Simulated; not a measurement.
# ZnO4: from a guess to a relaxed structure, part 2 of 3

Aim: relax a trial structure of ZnO4 and see where it ends.

DFT PBE, scalar-relativistic, plane waves, PAW.

## (5) Another rough relaxation

The end of the coarse run is made exact in the group found at a tolerance of 0.06 Å and reduced to its primitive cell.

Contents of input.yaml:

```yaml
crystal:
  lattice:
    - [3.6208952069, 0.0, 0.0]
    - [0.0, 3.6208952069, 0.0]
    - [0.0, 0.0, 3.6208952069]
  atoms:
    - { symbol: Zn, position: [0.5, 0.5, 0.5] }
    - { symbol: O, position: [0.0, 0.0, 0.0] }
    - { symbol: O, position: [0.5, 0.0, 0.0], spin: 0.48 }
    - { symbol: O, position: [0.0, 0.5, 0.0], spin: 0.48 }
    - { symbol: O, position: [0.0, 0.0, 0.5], spin: 0.48 }
basis:
  ecutwfc: 420
kpoints:
  mp_grid: { grid: [6, 6, 6] }
hamiltonian:
  xc: pbe
scf:
  occupations: { method: gaussian, width: 0.1 }
  lower_state_search: "off"
output:
  forces: true
  stress: true
  eigenvalues: true
  populations: true
magnetization:
  spin_polarized: true
relax:
  adjacent_minimum: "off"
  f_tol: 0.04
  max_steps: 70
  cell: { stress_tol: 0.4 }
```

Launch:

```console
dft run input.yaml --threads 1 --pin off --max-ram 2560MiB --backend cpu --events-out ev --progress --plain --runs-dir out
```

The program printed:

```text
Warning: RAYON_NUM_THREADS=1 ignored (pool sized by the plan → 1); use --threads N
Engine: dft, x86_64-unknown-linux-gnu
Pseudopotentials: kind: paw
Pseudopotential: Zn, paw, valence charge 12, recommended cutoff 420 eV (normal), Zn.paw
Pseudopotential: O, paw, valence charge 6, recommended cutoff 420 eV (normal), O.paw
Functional definition: PBE
  parameter kappa = 0.804
  parameter beta = 0.06672455060314922
  exchange = pbe_x(kappa = kappa, mu = beta*pi^2/3)
  correlation = pbe_c(beta = beta)
Crystal: 5 atoms, lattice volume = 47.473 Å³
Basis set: ecut = 420 eV, 925 PW (Γ), exchange–correlation on 50×50×50 points (8 copies of the dense FFT grid, shifted against one another)
Bands: 24, of which v1, the nominal top of the filled ones, is band 18 counted from 1 (17 counted from 0)
Symmetry: 48 space group operations
Space group: Pm-3m (ITA 221), of the structure as read, at distance tolerance 3.6e-5 Å
Magnetic group: BNS 221.92 (UNI 1594), of the structure as read, at distance tolerance 3.6e-5 Å
k-points: 20 of 216
Non-local potential: Zn, projectors of the file, l = 0: 2, l = 1: 2, l = 2: 3, l = 3: 1
Non-local potential: O, projectors of the file, l = 0: 2, l = 1: 2, l = 2: 1
PAW form: soft (Blöchl's): semilocal exchange-correlation on the pseudo side does not see the compensation charge
PAW one-centre angular grid: Zn, 590 points (default); XC on 64 Gauss nodes
PAW one-centre angular grid: O, 110 points (default); XC on 64 Gauss nodes
Initial density: superposition of atomic densities (chi_scale 0.1, normalization cell, long waves kept (reshape's long-wave potential 0.04 eV rms))
Starting moments: Σ|m| = 1.44 μB on 3 of 5 sites
Initial wavefunctions: pseudopotential atomic-orbital guess
Functional: x = pbe(κ = 0.804, μ = 0.2195149727645171), c = pbe(β = 0.06672455060314922)
SCF iter   1: F=—  HF=-5576.841194 eV  |F-HF|=—  |Δ(HF+E_count)|=         —  Δρ=1.11e-1 (↑9.86e-2 ↓1.11e-1)  dr2=1.92e1  dr2_m=3.76e-1  M=0.109 μB ∫|m|=0.455 μB  β_m=0.30  ethr=3.10e-3  ⟨swp⟩=5.1  Hψ=4003  notcnv=0
preconditioner: auto → Kerker (q_TF=auto, 2.605 Å⁻¹)  [metal: Δε(μ)=0.121 eV  Ē_g=12.627 eV  σ=0.100 eV  W_gap=0.49  n_scr=18 (ndim 8)  ℏωp=32.3 eV  f_vac=0.000  D(μ)=0.74/eV (n_scr^D=0)]
spin=Collinear: Kerker preconditioning applied to the charge; magnetization (m = ρ↑ − ρ↓) channel mixes plain (no charge-response kernel on spin).
SCF iter   2: F=—  HF=-5575.214794 eV  |F-HF|=—  |Δ(HF+E_count)|=    1.63e0  Δρ=5.95e-2 (↑5.89e-2 ↓5.95e-2)  dr2=2.94e0  dr2_m=6.21e-3  M=0.979 μB ∫|m|=1.135 μB  β_m=1.00  ethr=3.10e-3  ⟨swp⟩=2.8  Hψ=2284  notcnv=0  defer=50
SCF iter   3: F=—  HF=-5574.747113 eV  |F-HF|=—  |Δ(HF+E_count)|=   4.68e-1  Δρ=3.32e-2 (↑3.32e-2 ↓3.23e-2)  dr2=8.27e-1  dr2_m=1.23e-3  M=0.966 μB ∫|m|=1.160 μB  β_m=1.00  ethr=3.10e-3  ⟨swp⟩=2.0  Hψ=1451  notcnv=0  defer=50
SCF iter   4: F=—  HF=-5574.533350 eV  |F-HF|=—  |Δ(HF+E_count)|=   2.14e-1  Δρ=1.83e-2 (↑1.35e-2 ↓1.83e-2)  dr2=4.45e-1  dr2_m=1.13e-2  M=0.796 μB ∫|m|=1.017 μB  β_m=0.30  ethr=2.30e-3  ⟨swp⟩=2.7  Hψ=1721  notcnv=0  defer=53
SCF iter   5: F=—  HF=-5574.468306 eV  |F-HF|=—  |Δ(HF+E_count)|=   6.50e-2  Δρ=8.09e-3 (↑4.84e-3 ↓8.09e-3)  dr2=2.31e-2  dr2_m=1.27e-2  M=0.724 μB ∫|m|=0.956 μB  β_m=0.30  ethr=1.23e-3  ⟨swp⟩=2.0  Hψ=1400  notcnv=0  defer=53
SCF iter   6: F=—  HF=-5574.475290 eV  |F-HF|=—  |Δ(HF+E_count)|=   6.98e-3  Δρ=6.52e-3 (↑6.51e-3 ↓6.52e-3)  dr2=1.04e-2  dr2_m=1.34e-2  M=0.667 μB ∫|m|=0.899 μB  β_m=0.30  ethr=6.42e-5  ⟨swp⟩=2.6  Hψ=1679  notcnv=0  defer=53
SCF iter   7: F=—  HF=-5574.478131 eV  |F-HF|=—  |Δ(HF+E_count)|=   2.84e-3  Δρ=5.72e-3 (↑3.89e-3 ↓5.72e-3)  dr2=1.10e-2  dr2_m=7.78e-3  M=0.664 μB ∫|m|=0.880 μB  β_m=0.30  ethr=2.89e-5  ⟨swp⟩=2.2  Hψ=2007  notcnv=0  defer=57
SCF iter   8: F=—  HF=-5574.479040 eV  |F-HF|=—  |Δ(HF+E_count)|=   9.09e-4  Δρ=4.27e-3 (↑3.59e-3 ↓4.27e-3)  dr2=2.81e-3  dr2_m=6.19e-3  M=0.642 μB ∫|m|=0.851 μB  β_m=0.30  ethr=2.89e-5  ⟨swp⟩=1.0  Hψ=901  notcnv=0  defer=57
SCF iter   9: F=—  HF=-5574.479943 eV  |F-HF|=—  |Δ(HF+E_count)|=   9.03e-4  Δρ=3.93e-3 (↑3.93e-3 ↓3.46e-3)  dr2=4.73e-4  dr2_m=5.84e-3  M=0.612 μB ∫|m|=0.816 μB  β_m=0.30  ethr=7.79e-6  ⟨swp⟩=2.6  Hψ=1538  notcnv=0  defer=57
SCF iter  10: F=—  HF=-5574.481163 eV  |F-HF|=—  |Δ(HF+E_count)|=   1.22e-3  Δρ=3.25e-3 (↑3.24e-3 ↓3.25e-3)  dr2=3.67e-5  dr2_m=4.56e-3  M=0.596 μB ∫|m|=0.792 μB  β_m=0.30  ethr=1.31e-6  ⟨swp⟩=2.3  Hψ=1530  notcnv=0  defer=57
SCF iter  11: F=—  HF=-5574.482135 eV  |F-HF|=—  |Δ(HF+E_count)|=   9.72e-4  Δρ=2.86e-3 (↑2.83e-3 ↓2.86e-3)  dr2=1.56e-5  dr2_m=3.51e-3  M=0.583 μB ∫|m|=0.772 μB  β_m=0.30  ethr=1.02e-7  ⟨swp⟩=2.0  Hψ=1616  notcnv=0  defer=57
SCF iter  12: F=—  HF=-5574.482882 eV  |F-HF|=—  |Δ(HF+E_count)|=   7.47e-4  Δρ=2.52e-3 (↑2.52e-3 ↓2.46e-3)  dr2=6.55e-6  dr2_m=2.69e-3  M=0.572 μB ∫|m|=0.754 μB  β_m=0.30  ethr=4.33e-8  ⟨swp⟩=2.0  Hψ=1626  notcnv=0  defer=57
SCF iter  13: F=—  HF=-5574.483445 eV  |F-HF|=—  |Δ(HF+E_count)|=   5.62e-4  Δρ=2.20e-3 (↑2.20e-3 ↓2.20e-3)  dr2=6.62e-7  dr2_m=2.11e-3  M=0.562 μB ∫|m|=0.737 μB  β_m=0.30  ethr=1.82e-8  ⟨swp⟩=2.0  Hψ=1633  notcnv=0  defer=57
Mixer restart at iter 13: flushing history
spin-set hold released at iteration 13 (site moments contracting): the magnetisation degrees of freedom join the quasi-Newton model from the next iteration; the mixer history was flushed
SCF iter  14: F=—  HF=-5574.483882 eV  |F-HF|=—  |Δ(HF+E_count)|=   4.37e-4  Δρ=1.94e-3 (↑1.94e-3 ↓1.93e-3)  dr2=5.58e-6  dr2_m=1.63e-3  M=0.553 μB ∫|m|=0.724 μB  β_m=0.30  ethr=1.84e-9  ⟨swp⟩=3.1  Hψ=1984  notcnv=0  defer=57
SCF iter  15: F=—  HF=-5574.484889 eV  |F-HF|=—  |Δ(HF+E_count)|=   1.01e-3  Δρ=1.04e-3 (↑8.97e-4 ↓1.04e-3)  dr2=1.36e-5  dr2_m=4.02e-4  M=0.532 μB ∫|m|=0.680 μB  β_m=0.65  ethr=1.84e-9  ⟨swp⟩=3.2  Hψ=2370  notcnv=0  defer=57
SCF iter  16: F=—  HF=-5574.485208 eV  |F-HF|=—  |Δ(HF+E_count)|=   3.19e-4  Δρ=3.38e-4 (↑3.38e-4 ↓1.74e-4)  dr2=4.80e-5  dr2_m=1.77e-5  M=0.516 μB ∫|m|=0.641 μB  β_m=0.65  ethr=1.84e-9  ⟨swp⟩=3.2  Hψ=2391  notcnv=0  defer=57
SCF iter  17: F=—  HF=-5574.485100 eV  |F-HF|=—  |Δ(HF+E_count)|=   1.08e-4  Δρ=1.96e-4 (↑8.29e-5 ↓1.96e-4)  dr2=1.08e-5  dr2_m=6.79e-6  M=0.517 μB ∫|m|=0.642 μB  β_m=0.80  ethr=1.84e-9  ⟨swp⟩=2.5  Hψ=1781  notcnv=0  defer=57
SCF iter  18: F=—  HF=-5574.485102 eV  |F-HF|=—  |Δ(HF+E_count)|=   1.41e-6  Δρ=7.76e-5 (↑5.36e-5 ↓7.76e-5)  dr2=6.59e-7  dr2_m=1.42e-6  M=0.518 μB ∫|m|=0.642 μB  β_m=0.78  ethr=1.84e-9  ⟨swp⟩=2.0  Hψ=1637  notcnv=0  defer=56
SCF iter  19: F=—  HF=-5574.485102 eV  |F-HF|=—  |Δ(HF+E_count)|=   7.73e-7  Δρ=3.68e-5 (↑2.76e-5 ↓3.68e-5)  dr2=2.63e-7  dr2_m=3.09e-7  M=0.518 μB ∫|m|=0.641 μB  β_m=0.64  ethr=1.83e-9  ⟨swp⟩=2.0  Hψ=1528  notcnv=0  defer=56
iter 20 did not close the SCF: its close was put off for a magnetic moment that had not settled (scf_convergence_deferred on its scf_iter line)
SCF iter  20: F=-5574.485102 eV  HF=-5574.485102 eV  |F-HF|=6.98e-9  |Δ(HF+E_count)|=   6.28e-8  Δρ=1.63e-5 (↑1.17e-5 ↓1.63e-5)  dr2=4.46e-8  dr2_m=6.34e-8  M=0.518 μB ∫|m|=0.640 μB  β_m=0.82  ethr=2.78e-10  ⟨swp⟩=6.4  Hψ=4280  notcnv=0
iter 21 did not close the SCF: its close was put off for a magnetic moment that had not settled (scf_convergence_deferred on its scf_iter line)
SCF iter  21: F=-5574.485103 eV  HF=-5574.485103 eV  |F-HF|=4.76e-10  |Δ(HF+E_count)|=   4.43e-8  Δρ=3.06e-6 (↑3.06e-6 ↓2.43e-6)  dr2=1.74e-9  dr2_m=2.83e-9  M=0.518 μB ∫|m|=0.639 μB  β_m=0.91  ethr=1.24e-10  ⟨swp⟩=1.8  Hψ=2909  notcnv=0
SCF iter  22: F=-5574.485103 eV  HF=-5574.485103 eV  |F-HF|=2.73e-11  |Δ(HF+E_count)|=   1.81e-9  Δρ=3.64e-7 (↑3.26e-7 ↓3.64e-7)  dr2=1.17e-10  dr2_m=3.25e-11  M=0.518 μB ∫|m|=0.639 μB  ethr=4.83e-12  ⟨swp⟩=1.0  Hψ=2732  notcnv=0
SCF 1 converged in 22 iterations: F = -5574.485103 eV  dr2 = 1.17e-10
relax step   1: F+E_penalty+E_count = -5574.48510254 eV  Δ(F+E_penalty+E_count) = +0.000e0 eV  max|allowed force component| = 9.067e-29 eV/Å  Δτ_max = 0.0000 Å  P = -3.087 GPa  Ω = 47.473 Å³  (22 SCF iters, dr2 threshold 1.00e-7 eV, accepted)
[... 20 lines left out ...]
relax step   2: F+E_penalty+E_count = -5574.49943713 eV  Δ(F+E_penalty+E_count) = -1.433e-2 eV  max|allowed force component| = 6.232e-30 eV/Å  Δτ_max = 0.0000 Å  P = -0.994 GPa  Ω = 46.755 Å³  energy of the carried Pulay correction = +5.135e-3 eV  (9 SCF iters, dr2 threshold 5.00e-7 eV, accepted)
[... 15 lines left out ...]
relax step   3: F+E_penalty+E_count = -5574.50286252 eV  Δ(F+E_penalty+E_count) = -3.425e-3 eV  max|allowed force component| = 1.003e-29 eV/Å  Δτ_max = 0.0000 Å  P = +0.023 GPa  Ω = 46.421 Å³  energy of the carried Pulay correction = +7.545e-3 eV  (8 SCF iters, dr2 threshold 5.00e-7 eV, accepted)
[... 11 lines left out ...]
relax step   4: F+E_penalty+E_count = -5574.49572925 eV  Δ(F+E_penalty+E_count) = +7.133e-3 eV  max|allowed force component| = 1.392e-29 eV/Å  Δτ_max = 0.0000 Å  P = -0.218 GPa  Ω = 46.421 Å³  stress off target by 2.18e-1 GPa  SCF on the basis re-selected at this cell (its energy is not comparable with the rows above)  (6 SCF iters)
basis re-selected at this cell: Δ(F+E_penalty+E_count) = +7.133e-3 eV, ΔP = -0.241 GPa vs the last step (what re-selecting the basis moved, of the pressure what is left beyond the Pulay correction that the steps carried, after the strain that the cell walked since its last selection, with what the two solves' SCF thresholds leave and, on support functions, any second-order correction that the steps lacked; it is no measure of the basis error at this ecutwfc). This SCF's stress stands 2.18e-1 GPa from its target on what of the cell is left free (relax.cell.stress_tol is 4.00e-1 GPa) and its largest allowed force component is 1.39e-29 eV/Å (relax.f_tol is 4.00e-2 eV/Å): within both
SCF converged after 6 iterations
Magnetization: 0.5318 μB (18.2659 up, 17.7341 down)
Absolute magnetization: 0.6500 μB (∫|ρ↑−ρ↓|, with the PAW one-centre terms)
Spin contamination: 0.0026 ħ² per cell (⟨S²⟩ above its minimum at these occupations)
Per-site moments (μB) at R_I (Å): [(-0.008973725816952275, 1.0482888338942324), (-0.02728825108222276, 0.7412521430887501), (0.16992812319565365, 0.7412521430887501), (0.16992812319565342, 0.7412521430887501), (0.1699281231956535, 0.7412521430887501)]
Free energy (F): -5574.495729 eV
Harris-Foulkes:  -5574.495729 eV  (|F-HF|=5.41e-10)
Internal energy: -5574.484840 eV  (E = F + TS)
E sigma→0 (E₀):  -5574.490285 eV
Entropy (-TS):   -0.010889 eV (-2.178 meV/atom)
Fermi energy:    6.645484 eV
--- Per-component energies (eV) ---
  E_band       = -5.234849
  E_kinetic    = 810.636171
  E_local      = -2630.592093  (includes V_loc(G=0)·N_el)
  E_nonlocal   = 815.421022
  E_hartree    = 981.934189
  E_xc         = -424.393287
  E_vxc        = -418.312127  (∫ρ·V_xc dr)
  E_paw        = -2461.452869  (= ΣΔE_a)
  E_vpaw       = -546.265150  (= ΣTr[D̂ρ^β])
  E_aug_tail   = 0.008667  (compensation charges beyond the density's cutoff)
  E_ewald      = -2666.046639
  E_smearing   = -0.010889  (= −TS)
  E_closure    = 0.000000  (closes the sum)
  Σ components = -5574.495729   (vs F -5574.495729, Δ=0.00e0)
--- Forces (eV/Å), atoms counted from 1 ---
  atom   1  Zn     0.00000000     0.00000000    -0.00000000
  atom   2  O      0.00000000     0.00000000     0.00000000
  atom   3  O      0.00000000    -0.00000000     0.00000000
  atom   4  O     -0.00000000    -0.00000000     0.00000000
  atom   5  O     -0.00000000    -0.00000000    -0.00000000
  max |Σ_I F_I| component: 1.98e-29 eV/Å
--- Stress (GPa, compression-positive) ---
       -0.218161       0.000000      -0.000000
        0.000000      -0.218161      -0.000000
       -0.000000      -0.000000      -0.218161
  P = ⅓ Tr σ = -0.2182 GPa (-2.182 kbar)
--- Band table (eV; the first three rows and the last of 40) ---
  k-point 0 ↑: bands = ["-15.4837", "-9.5106", "-9.5106", "-6.9344", "-1.2764", "-1.2764", "-1.2764", "1.3932", "1.3932", "1.4559", "1.4559", "1.4559", "5.2100", "5.2100", "5.2100", "5.5175", "5.5175", "5.5175", "7.6367", "11.1069", "11.1069", "11.1069", "19.2102", "19.2102"]
  k-point 1 ↑: bands = ["-15.3472", "-9.8287", "-9.4939", "-7.2116", "-1.2162", "-1.2162", "-0.2881", "1.3259", "1.4213", "1.4411", "1.4411", "1.4576", "4.5739", "5.1058", "5.1058", "5.4779", "5.5208", "5.5208", "8.5846", "10.3201", "11.1106", "11.1106", "17.2006", "18.7106"]
  k-point 2 ↑: bands = ["-15.0253", "-10.5687", "-9.4601", "-7.4698", "-1.0913", "-1.0913", "1.1912", "1.4257", "1.4257", "1.4324", "1.4610", "1.6781", "4.1069", "4.7541", "4.7541", "5.4063", "5.6630", "5.6630", "8.2820", "10.2321", "11.1202", "11.1202", "15.0544", "17.9728"]
  k-point 19 ↓: bands = ["-13.0966", "-10.4599", "-10.4599", "-10.4599", "1.5085", "1.5085", "1.5085", "1.5233", "1.5233", "2.2850", "2.2850", "2.2850", "4.9192", "4.9192", "4.9192", "6.0147", "6.0147", "6.8603", "7.1727", "7.1727", "7.1727", "8.3607", "17.7467", "17.7467"]
--- Relaxed structure (3 steps of the walk, 3 accepted, 1 SCFs on fresh bases) ---
  F+E_penalty+E_count = -5574.49572925 eV   max|allowed force component| = 1.392e-29 eV/Å   (the final SCF, on the basis selected at the relaxed cell)
  cell:  # Å, volume = 46.4212 Å³
    - [3.5939497846727275, 7.061743129419864e-34, 9.62964972193618e-35]
    - [3.209883240645393e-34, 3.5939497846727275, -3.209883240645393e-35]
    - [-3.209883240645393e-35, -3.209883240645393e-35, 3.5939497846727275]
  atoms:
    - { symbol: Zn, position: [0.5, 0.5, 0.5] }
    - { symbol: O, position: [-7.535155254841256e-35, -5.673528662463957e-35, -1.0637866242111625e-35] }
    - { symbol: O, position: [0.5, 4.964337579658362e-35, 1.5956799363194646e-35] }
    - { symbol: O, position: [-1.1967599522382302e-34, 0.5, -3.723253184741588e-35] }
    - { symbol: O, position: [-4.432444267504128e-36, 7.623804140187631e-35, 0.5] }
--- Löwdin populations: 5 sites ---
  site symbol       q [e]    m [muB]
     0     Zn     10.5644    -0.0168
     1      O      5.8344    -0.0321
     2      O      6.4739     0.1974
     3      O      6.4739     0.1974
     4      O      6.4739     0.1974
  spilling = 0.004983 (of n_electrons = 36.000000)
```

It took 35 s on 1 thread of AMD EPYC (Zen 3), shared host; peak memory 0.36 GiB.

Step by step:

```
step  energy from step 1 (eV/cell)  largest force component (eV/Å)  pressure (GPa)  volume (Å³)
   1                        0.0000                          0.0000           -3.09        47.47
   2                       -0.0143                          0.0000           -0.99        46.75
   3                       -0.0178                          0.0000            0.02        46.42
   4                       -0.0106                          0.0000           -0.22        46.42
```

Step 1 is the start. Step 4 repeats the geometry before it on a plane-wave basis chosen anew for that cell, so its energy need not be comparable with the rows above.

|  | before | after | change |
| --- | --- | --- | --- |
| a (Å) | 3.621 | 3.594 | -0.7 % |
| b (Å) | 3.621 | 3.594 | -0.7 % |
| c (Å) | 3.621 | 3.594 | -0.7 % |
| volume (Å³/atom) | 9.49 | 9.28 | -2.2 % |
| shortest distance (Å) | 1.810 | 1.797 | -0.7 % |
| space group (0.01 Å) | Pm-3m | Pm-3m | same |

The run keeps the 48 symmetry operations of the start, so it could not have lowered the symmetry.

By site:

```tsv
atom	moment in the atom's sphere (μB)	Löwdin electrons
Zn1	-0.01	10.56
O2	-0.03	5.83
O3	0.17	6.47
O4	0.17	6.47
O5	0.17	6.47
```

The Löwdin counts miss 0.18 of the 36 electrons, which the atomic orbitals do not span, so they are no charges.

(Part 2 of 3 ends here.)
